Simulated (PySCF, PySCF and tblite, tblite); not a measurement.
# C5H5BCl2: a path driven as a shift of bonds, and NMR exchange

Aim: the barrier and rate of a shift of bonds in C5H5BCl2 (`ClB(Cl)C1C=CC=C1`), and what it does to NMR lines.

Computed with tblite 0.8.0 (tight binding) and PySCF 2.14.0 (DFT, with response routines of our own); each step states its level. Atoms count from 0 throughout.

## Step 1: The molecule as given

13 atoms, charge 0, multiplicity 1; geometry from: force field or distance geometry start.

Bonds of the start (Å): B1–C3 1.60, B1–Cl2 1.85, C3–C4 1.49, C3–C7 1.50, C3–H8 1.10, C4–C5 1.32, C4–H9 1.08, C5–C6 1.45, C5–H10 1.08, C6–C7 1.33, C6–H11 1.09, C7–H12 1.08, Cl0–B1 1.86.

## Step 2: GFN2-xTB relaxation, start minimum

The job: settings as JSON, then the geometry in Å.

```
{"job": {"xc": "GFN2-xTB", "basis": "xTB", "kind": "relax"}, "charge": 0, "multiplicity": 1}
Cl     1.549500    -2.009500     1.187200
B      1.783000    -0.637000    -0.041600
Cl     3.464500    -0.388000    -0.771800
C      0.576500     0.321000    -0.455700
C     -0.582700    -0.472500    -0.966900
C     -1.656600    -0.278600    -0.222600
C     -1.308200     0.629900     0.858000
C     -0.029700     0.974600     0.752500
H      0.905800     1.072500    -1.186000
H     -0.568800    -1.098900    -1.852200
H     -2.624400    -0.727400    -0.392000
H     -1.982600     0.967800     1.640000
H      0.469300     1.646600     1.433200
```

On the command line:

```sh
> OMP_NUM_THREADS=1 python ens_run.py task.json out
```

This one command runs the whole study; its stages follow in the order run.

What it wrote:

```text
step      E/eV     max force
  0    -642.00807    2.089
  1    -642.16073    1.687
  2    -642.31662    0.807
  3    -642.34343    0.680
  4    -642.35726    0.433
  5    -642.36644    0.297
  6    -642.37009    0.206
  7    -642.37235    0.128
  8    -642.37392    0.100
  9    -642.37517    0.091
 10    -642.37599    0.066
 11    -642.37643    0.049
 12    -642.37662    0.041
 13    -642.37676    0.041
 14    -642.37689    0.030
 15    -642.37702    0.032
 16    -642.37714    0.031
 17    -642.37728    0.037
 18    -642.37747    0.044
 19    -642.37773    0.041
 20    -642.37804    0.048
 21    -642.37843    0.060
 22    -642.37900    0.073
 23    -642.37974    0.097
 24    -642.38042    0.084
 25    -642.38079    0.035
 26    -642.38090    0.026
 27    -642.38096    0.023
 28    -642.38105    0.027
 29    -642.38112    0.021
 30    -642.38115    0.010
 31    -642.38116    0.008
 32    -642.38117    0.008
 33    -642.38118    0.007
 34    -642.38118    0.006
 35    -642.38119    0.005
 36    -642.38119    0.004
 37    -642.38119    0.003
 38    -642.34874    0.774
 39    -642.36603    0.437
 40    -642.37641    0.247
 41    -642.38016    0.130
 42    -642.38109    0.073
 43    -642.38152    0.057
 44    -642.38176    0.050
 45    -642.38208    0.047
 46    -642.38238    0.039
 47    -642.38246    0.019
 48    -642.38249    0.015
 49    -642.38252    0.015
 50    -642.38254    0.009
 51    -642.38254    0.007
 52    -642.38255    0.006
 53    -642.38255    0.005
 54    -642.38256    0.007
 55    -642.38256    0.005
 56    -642.38257    0.005
 57    -642.38257    0.005
 58    -642.38258    0.008
 59    -642.38259    0.010
 60    -642.38260    0.009
 61    -642.38260    0.009
 62    -642.38261    0.009
 63    -642.38263    0.011
 64    -642.38265    0.015
 65    -642.38268    0.018
 66    -642.38272    0.017
 67    -642.38277    0.020
 68    -642.38282    0.023
 69    -642.38288    0.029
 70    -642.38296    0.036
 71    -642.38302    0.029
 72    -642.38307    0.017
 73    -642.38311    0.014
 74    -642.38315    0.018
 75    -642.38319    0.018
 76    -642.38323    0.014
 77    -642.38326    0.014
 78    -642.38331    0.020
 79    -642.38336    0.026
 80    -642.38340    0.022
 81    -642.38342    0.019
 82    -642.38345    0.010
 83    -642.38347    0.011
 84    -642.38349    0.015
 85    -642.38352    0.020
 86    -642.38356    0.021
 87    -642.38361    0.024
 88    -642.38368    0.027
 89    -642.38376    0.028
 90    -642.38385    0.029
 91    -642.38395    0.030
 92    -642.38407    0.033
 93    -642.38421    0.035
 94    -642.38433    0.031
 95    -642.38434    0.042
 96    -642.38444    0.019
 97    -642.38447    0.014
 98    -642.38452    0.015
 99    -642.38454    0.013
100    -642.38455    0.009
101    -642.38456    0.009
102    -642.38457    0.008
103    -642.38457    0.007
104    -642.38458    0.005
105    -642.38458    0.003
106    -642.38458    0.003
```

Relaxing gained 0.377 eV and moved the atoms by 0.27 Å on average (rms).

## Step 3: Relaxed scan, to the middle

The job: settings as JSON, then the geometry in Å.

```
{"job": {"xc": "GFN2-xTB", "basis": "xTB", "coordinate": [["d", [8, 3], 1], ["d", [8, 7], -1]], "kind": "drive"}, "charge": 0, "multiplicity": 1}
Cl     1.625859    -1.669073     1.358570
B      1.771622    -0.606208     0.021348
Cl     3.141211    -0.754493    -1.006999
C      0.619689     0.450394    -0.314481
C     -0.441219    -0.315350    -1.062069
C     -1.579454    -0.307547    -0.351840
C     -1.390070     0.464840     0.851012
C     -0.133907     0.934195     0.882559
H      1.007273     1.275257    -0.915769
H     -0.256775    -0.789548    -2.007565
H     -2.507076    -0.776234    -0.627168
H     -2.157773     0.633234     1.584235
H      0.320426     1.538794     1.644937
```

What it wrote:

```text
point  coordinate     E/eV
  0     -0.945     -642.34393
  1     -0.818     -642.22869
  2     -0.684     -642.04831
  3     -0.525     -641.88933
  4     -0.357     -641.68281
  5     -0.170     -641.54687
  6      0.015     -641.54415
```

The highest point is number 6, 18.4 kcal/mol above the first.

## Step 4: Relaxed scan, from the middle, back

The job: settings as JSON, then the geometry in Å.

```
{"job": {"xc": "GFN2-xTB", "basis": "xTB", "coordinate": [["d", [8, 3], 1], ["d", [8, 7], -1]], "kind": "drive"}, "charge": 0, "multiplicity": 1}
Cl     3.082625    -0.120905     1.214010
B      2.003666    -0.627398    -0.054007
Cl     2.577801    -1.769088    -1.211892
C      0.572621    -0.092721    -0.117647
C     -0.427476    -0.389343    -1.080612
C     -1.658676     0.024256    -0.623234
C     -1.527130     0.577296     0.651027
C     -0.187504     0.569109     1.020418
H      0.524980     1.161478     0.153619
H     -0.224286    -0.852780    -2.028063
H     -2.584746    -0.072116    -1.158791
H     -2.333229     0.936488     1.262496
H      0.217455     0.739918     2.000500
```

What it wrote:

```text
point  coordinate     E/eV
  0     -0.128     -641.53448
  1     -0.298     -641.62678
  2     -0.453     -641.79566
  3     -0.593     -641.98345
  4     -0.720     -642.14746
  5     -0.837     -642.26875
  6     -0.949     -642.34048
  7     -1.057     -642.35561
```

## Step 5: Relaxed scan, from the middle, on

job is that of step 4.

What it wrote:

```text
point  coordinate     E/eV
  0      0.197     -641.65851
  1      0.352     -641.85721
  2      0.495     -642.09237
  3      0.623     -642.31056
  4      0.742     -642.49280
  5      0.854     -642.62954
  6      0.962     -642.71497
  7      1.066     -642.74511
```

## Step 6: Nudged elastic band, leg 1

The job: settings as JSON, then the geometry in Å.

```
{"job": {"xc": "GFN2-xTB", "basis": "xTB", "kind": "neb"}, "charge": 0, "multiplicity": 1}
Cl     3.311139    -0.126927     0.700457
B      1.768794    -0.606409     0.111548
Cl     1.434313    -2.279482    -0.056701
C      0.644796     0.489122    -0.192865
C     -0.343143     0.078274    -1.236679
C     -1.543953    -0.123396    -0.673913
C     -1.464097     0.169042     0.735822
C     -0.215193     0.551281     1.042940
H      1.092290     1.460706    -0.411758
H     -0.071972    -0.054991    -2.267134
H     -2.441924    -0.439473    -1.172880
H     -2.296801     0.105553     1.412949
H      0.167493     0.846566     2.001657
```

What it wrote:

```text
image   E - E0 / eV
  0       0.0000
  1       0.0112
  2       0.0265
  3       0.1260
  4       0.8551
  5      -0.1981
  6      -0.3616
```

The run did not converge, so its numbers are no properties of the molecule.

## Step 7: Saddle search, leg 1

The job: settings as JSON, then the geometry in Å.

```
{"job": {"xc": "GFN2-xTB", "basis": "xTB", "kind": "saddle"}, "charge": 0, "multiplicity": 1}
Cl     3.085265    -0.129883     1.216099
B      2.000093    -0.639395    -0.042950
Cl     2.569557    -1.772924    -1.209587
C      0.575056    -0.073354    -0.115087
C     -0.433310    -0.380558    -1.087756
C     -1.660467     0.012980    -0.628633
C     -1.533613     0.554501     0.662700
C     -0.209813     0.539834     1.034999
H      0.559552     1.128446     0.096945
H     -0.226052    -0.845508    -2.032602
H     -2.588565    -0.076000    -1.161936
H     -2.342778     0.919785     1.267370
H      0.205075     0.762076     2.000437
```

What it wrote:

```text
step      E/eV     max force
  0    -641.53448   0.1888
  1    -641.53087   0.0272
  2    -641.53090   0.0030
lowest wavenumbers (cm-1): -1010.9 56.7 104.0 136.4 212.5 319.4
```

Point group C1; 1 imaginary mode, 1011i cm⁻¹, carried by H8, C7, C3. Steps downhill from it reached both ends.

## Step 8: DFT refinement, start: B3LYP-D3(BJ)/def2-SVP

The job: settings as JSON, then the geometry in Å.

```
{"job": {"xc": "B3LYP", "basis": "def2-SVP", "kind": "refine"}, "charge": 0, "multiplicity": 1}
Cl     3.311139    -0.126927     0.700457
B      1.768794    -0.606409     0.111548
Cl     1.434313    -2.279482    -0.056701
C      0.644796     0.489122    -0.192865
C     -0.343143     0.078274    -1.236679
C     -1.543953    -0.123396    -0.673913
C     -1.464097     0.169042     0.735822
C     -0.215193     0.551281     1.042940
H      1.092290     1.460706    -0.411758
H     -0.071972    -0.054991    -2.267134
H     -2.441924    -0.439473    -1.172880
H     -2.296801     0.105553     1.412949
H      0.167493     0.846566     2.001657
```

What it wrote:

```text
step      E/eV     max force
  0    -30978.87937   1.4367
  1    -30978.97186   0.4990
  2    -30978.99199   0.2037
  3    -30978.99490   0.0824
  4    -30978.99136   0.2915
  5    -30978.99503   0.0726
  6    -30978.99521   0.0087
```

Wall time 82 s (1 thread of Arm Neoverse V2, shared host); peak memory 0.61 GiB.

Gain 0.116 eV; displacement 0.08 Å root mean square.

**DFT refinement, saddle of leg 1: B3LYP-D3(BJ)/def2-SVP**

The job: settings as JSON, then the geometry in Å.

```
{"job": {"xc": "B3LYP", "basis": "def2-SVP", "kind": "refine"}, "charge": 0, "multiplicity": 1}
Cl     3.077834    -0.137448     1.220358
B      2.000280    -0.635844    -0.049250
Cl     2.565384    -1.788940    -1.199272
C      0.576489    -0.073703    -0.123435
C     -0.430318    -0.378114    -1.090458
C     -1.660057     0.012377    -0.626268
C     -1.531214     0.556504     0.659718
C     -0.200071     0.553451     1.025985
H      0.541228     1.143615     0.114834
H     -0.224416    -0.836534    -2.039308
H     -2.587931    -0.086043    -1.158963
H     -2.341743     0.906778     1.271701
H      0.214535     0.763901     1.994356
```

What it wrote:

```text
step      E/eV     max force
  0    -30978.02669   0.9921
  1    -30978.11850   0.2819
  2    -30978.13628   0.1447
  3    -30978.13706   0.0575
  4    -30978.13643   0.1824
  5    -30978.13708   0.0415
  6    -30978.13713   0.0044
```

It took 81 s on 1 thread of Arm Neoverse V2, shared host; peak memory 0.61 GiB.

Relaxing gained 0.110 eV and moved the atoms by 0.07 Å on average (rms).

DFT refinement, end: B3LYP-D3(BJ)/def2-SVP:

The job: settings as JSON, then the geometry in Å.

```
{"job": {"xc": "B3LYP", "basis": "def2-SVP", "kind": "refine"}, "charge": 0, "multiplicity": 1}
Cl     3.128802    -0.067246     1.061884
B      2.032357    -0.633184    -0.153398
Cl     2.652898    -1.665729    -1.392023
C      0.559386    -0.228360    -0.125813
C     -0.422798    -0.588367    -1.001751
C     -1.672132     0.003493    -0.626115
C     -1.492151     0.738755     0.486353
C     -0.070656     0.665272     0.908915
H      0.402288     1.648935     0.927664
H     -0.289115    -1.226401    -1.857245
H     -2.591229    -0.135145    -1.166039
H     -2.233749     1.306371     1.017874
H      0.037842     0.251474     1.913137
```

What it wrote:

```text
step      E/eV     max force
  0    -30979.27689   1.1471
  1    -30979.36210   0.4099
  2    -30979.36753   0.0311
  3    -30979.36755   0.0075
```

It took 47 s on 1 thread of Arm Neoverse V2, shared host; peak memory 0.61 GiB.

The energy fell by 0.091 eV, and the atoms moved 0.03 Å (root mean square).

## Step 9: Shieldings, start: PBE0/pcSseg-1 in cyclohexane

The job: settings as JSON, then the geometry in Å.

```
{"job": {"kind": "nmr", "xc": "PBE0", "basis": "pcSseg-1", "solvent": "cyclohexane", "pop": false}, "charge": 0, "multiplicity": 1}
Cl     3.222583    -0.106211     0.890902
B      1.706061    -0.593052     0.128263
Cl     1.420007    -2.307465    -0.126596
C      0.641908     0.514970    -0.243881
C     -0.358098     0.101334    -1.274537
C     -1.552758    -0.129476    -0.674122
C     -1.436186     0.155843     0.751804
C     -0.172658     0.570836     1.029277
H      1.170081     1.457316    -0.466388
H     -0.117823    -0.045059    -2.327486
H     -2.461345    -0.482187    -1.164182
H     -2.248958     0.061959     1.473757
H      0.228927     0.871058     1.996630
```

What it wrote:

```text
coarse grid: 12864 points
cycle   1  E = -1138.1230367661  dE =  1.171e+00  |g| = 3.924e-01  |ddm| = 3.418e+00
cycle   2  E = -1138.1034197757  dE =  1.962e-02  |g| = 4.923e-01  |ddm| = 8.497e-01
cycle   3  E = -1138.1663859526  dE = -6.297e-02  |g| = 6.680e-02  |ddm| = 5.000e-01
cycle   4  E = -1138.1672187178  dE = -8.328e-04  |g| = 4.054e-02  |ddm| = 9.865e-02
cycle   5  E = -1138.1676229838  dE = -4.043e-04  |g| = 9.731e-03  |ddm| = 3.986e-02
cycle   6  E = -1138.1676453188  dE = -2.233e-05  |g| = 2.211e-03  |ddm| = 9.944e-03
cycle   7  E = -1138.1676463315  dE = -1.013e-06  |g| = 9.221e-04  |ddm| = 2.503e-03
final grid: 117600 points
cycle   8  E = -1138.2116865064  dE = -3.546e-05  |g| = 7.323e-03  |ddm| = 3.415e-02
cycle   9  E = -1138.2116811366  dE =  5.370e-06  |g| = 8.498e-03  |ddm| = 1.504e-02
cycle  10  E = -1138.2116999861  dE = -1.885e-05  |g| = 8.700e-04  |ddm| = 8.370e-03
cycle  11  E = -1138.2117000872  dE = -1.011e-07  |g| = 3.883e-04  |ddm| = 1.028e-03
cycle  12  E = -1138.2117001267  dE = -3.947e-08  |g| = 7.412e-05  |ddm| = 3.953e-04
cycle  13  E = -1138.2117001280  dE = -1.252e-09  |g| = 2.417e-05  |ddm| = 8.497e-05
cycle  14  E = -1138.2117001281  dE = -1.298e-10  |g| = 7.981e-06  |ddm| = 2.520e-05
converged SCF energy = -1138.2117001281

GIAO shielding tensors (ppm)
atom      isotropic    diamagn.    paramagn.     s11        s22        s33       span
  0 Cl     660.409    1146.792    -486.383    364.461    772.829    843.937    479.476
  1 B       39.549     190.140    -150.590     -5.341     40.652     83.338     88.678
  2 Cl     730.404    1147.202    -416.798    459.929    801.686    929.597    469.668
  3 C      120.518     250.581    -130.063     99.387    117.719    144.447     45.059
  4 C       35.510     252.866    -217.357    -75.558     26.665    155.421    230.979
  5 C       39.294     253.096    -213.802    -63.546     36.768    144.658    208.203
  6 C       36.998     252.586    -215.588    -67.323     31.779    146.538    213.861
  7 C       50.030     255.553    -205.523    -56.405     58.208    148.287    204.693
  8 H       27.095      29.193      -2.098     22.873     26.386     32.026      9.153
  9 H       24.215      30.498      -6.284     22.978     23.466     26.199      3.221
 10 H       24.097      30.077      -5.979     22.750     22.956     26.586      3.836
 11 H       24.132      30.104      -5.972     22.368     22.897     27.130      4.762
 12 H       24.902      31.000      -6.099     22.539     24.535     27.631      5.092
```

Run time: 17 s. Hardware: 1 thread of Arm Neoverse V2, shared host; peak memory 0.88 GiB.

In short: HOMO -6.75 eV, LUMO -1.55 eV; dipole 1.66 D.

## Step 10: Shieldings, saddle of leg 1: PBE0/pcSseg-1 in cyclohexane

The job: settings as JSON, then the geometry in Å.

```
{"job": {"kind": "nmr", "xc": "PBE0", "basis": "pcSseg-1", "solvent": "cyclohexane", "pop": false}, "charge": 0, "multiplicity": 1}
Cl     3.080379    -0.104182     1.259827
B      2.001225    -0.632021    -0.038402
Cl     2.643390    -1.699377    -1.283520
C      0.545439    -0.159751    -0.083694
C     -0.449786    -0.435417    -1.078887
C     -1.686185     0.004119    -0.625424
C     -1.545147     0.581826     0.660225
C     -0.204693     0.506601     1.045348
H      0.564776     1.099866     0.114470
H     -0.232220    -0.888002    -2.044940
H     -2.618477    -0.042402    -1.189919
H     -2.344635     1.016517     1.259687
H      0.245933     0.752223     2.005230
```

What it wrote:

```text
coarse grid: 12864 points
cycle   1  E = -1138.0911449385  dE =  1.289e+00  |g| = 4.064e-01  |ddm| = 3.460e+00
cycle   2  E = -1138.0583573016  dE =  3.279e-02  |g| = 5.475e-01  |ddm| = 9.716e-01
cycle   3  E = -1138.1381009502  dE = -7.974e-02  |g| = 8.489e-02  |ddm| = 5.934e-01
cycle   4  E = -1138.1397914782  dE = -1.691e-03  |g| = 3.627e-02  |ddm| = 1.179e-01
cycle   5  E = -1138.1400974435  dE = -3.060e-04  |g| = 1.101e-02  |ddm| = 4.198e-02
cycle   6  E = -1138.1401266702  dE = -2.923e-05  |g| = 2.549e-03  |ddm| = 1.275e-02
cycle   7  E = -1138.1401278454  dE = -1.175e-06  |g| = 1.342e-03  |ddm| = 3.332e-03
final grid: 117600 points
cycle   8  E = -1138.1825227362  dE = -4.377e-05  |g| = 7.051e-03  |ddm| = 3.143e-02
cycle   9  E = -1138.1825180464  dE =  4.690e-06  |g| = 8.102e-03  |ddm| = 1.462e-02
cycle  10  E = -1138.1825352175  dE = -1.717e-05  |g| = 8.762e-04  |ddm| = 7.987e-03
cycle  11  E = -1138.1825353393  dE = -1.218e-07  |g| = 4.109e-04  |ddm| = 1.183e-03
cycle  12  E = -1138.1825353844  dE = -4.514e-08  |g| = 7.411e-05  |ddm| = 4.525e-04
cycle  13  E = -1138.1825353857  dE = -1.230e-09  |g| = 2.370e-05  |ddm| = 9.505e-05
cycle  14  E = -1138.1825353858  dE = -1.189e-10  |g| = 9.932e-06  |ddm| = 3.087e-05
converged SCF energy = -1138.1825353858

GIAO shielding tensors (ppm)
atom      isotropic    diamagn.    paramagn.     s11        s22        s33       span
  0 Cl     734.303    1146.691    -412.388    472.968    823.486    906.455    433.486
  1 B       48.498     189.906    -141.408     22.564     41.705     81.225     58.661
  2 Cl     712.155    1146.624    -434.469    443.568    790.709    902.187    458.619
  3 C       87.439     259.259    -171.819     18.912    100.451    142.955    124.043
  4 C       50.553     249.767    -199.214    -38.150     31.930    157.878    196.028
  5 C       41.283     253.573    -212.290    -52.701     22.389    154.161    206.862
  6 C       49.961     252.393    -202.432    -34.432     25.946    158.368    192.800
  7 C       86.233     254.387    -168.154      4.095    105.472    149.133    145.038
  8 H       26.262      25.982       0.280     16.146     23.901     38.739     22.593
  9 H       23.840      31.166      -7.326     20.050     23.613     27.857      7.807
 10 H       23.679      29.902      -6.223     21.230     24.112     25.695      4.465
 11 H       24.073      30.166      -6.093     21.136     24.476     26.606      5.471
 12 H       24.855      31.207      -6.353     20.140     25.748     28.676      8.536
```

It took 23 s on 1 thread of Arm Neoverse V2, shared host; peak memory 0.89 GiB.

This run: HOMO -6.95 eV, LUMO -1.73 eV; dipole 2.28 D.

Orbitals, density, ELF and potential are computed afterwards from the orbital file.

Frontier orbitals at PBE0/pcSseg-1, with the share of their density that lies nearest to each atom:

```csv
orbital,energy (eV),lies on
HOMO,-6.95,"C4 26 %; C6, C7 about 19 % each; C3 12 %"
LUMO,-1.73,"B1 45 %; Cl0, Cl2 about 9 % each; C4, C6 about 8 % each"
```

ELF in a plane through or near 12 of the atoms.

Ten even steps from '0' (0.00) to '9' (1.00):
```
0000000000000000000000000000
0000000000000000000000000000
0000000000000000000000000000
0000001110000440000000000000
0001235663008996000000000000
0013578885009998100476000000
0037862186007996325999700000
0148947474002522867999810000
0036787884335835825898300000
0001235721872663544531000000
0000013431983361467520000000
0024677874666956717787200000
0047872274003552867999900000
0047872286005986436999800000
0014688886009998100698100000
0001357774008998100010000000
0000012220001772000000000000
0000000000000000000000000000
0000000000000000000000000000
0000000000000000000000000000
```
The map spans 11.2 Å across and 9.7 Å up, centred on the molecule. Atoms in the plane (x, y in Å): Cl0 (-3.0, 1.4), B1 (-2.1, -0.1), Cl2 (-3.0, -1.6), C3 (-0.6, -0.1), C4 (0.3, -1.2), C5 (1.6, -0.8), C6 (1.6, 0.7), C7 (0.3, 1.1), H9 (0.0, -2.2), H10 (2.5, -1.4), H11 (2.5, 1.3), H12 (0.0, 2.1).

On the surface of density 0.002 e/bohr³ the electrostatic potential runs from -0.62 V near C5 to 1.31 V near H8.

(Part 1 of 2 ends here.)
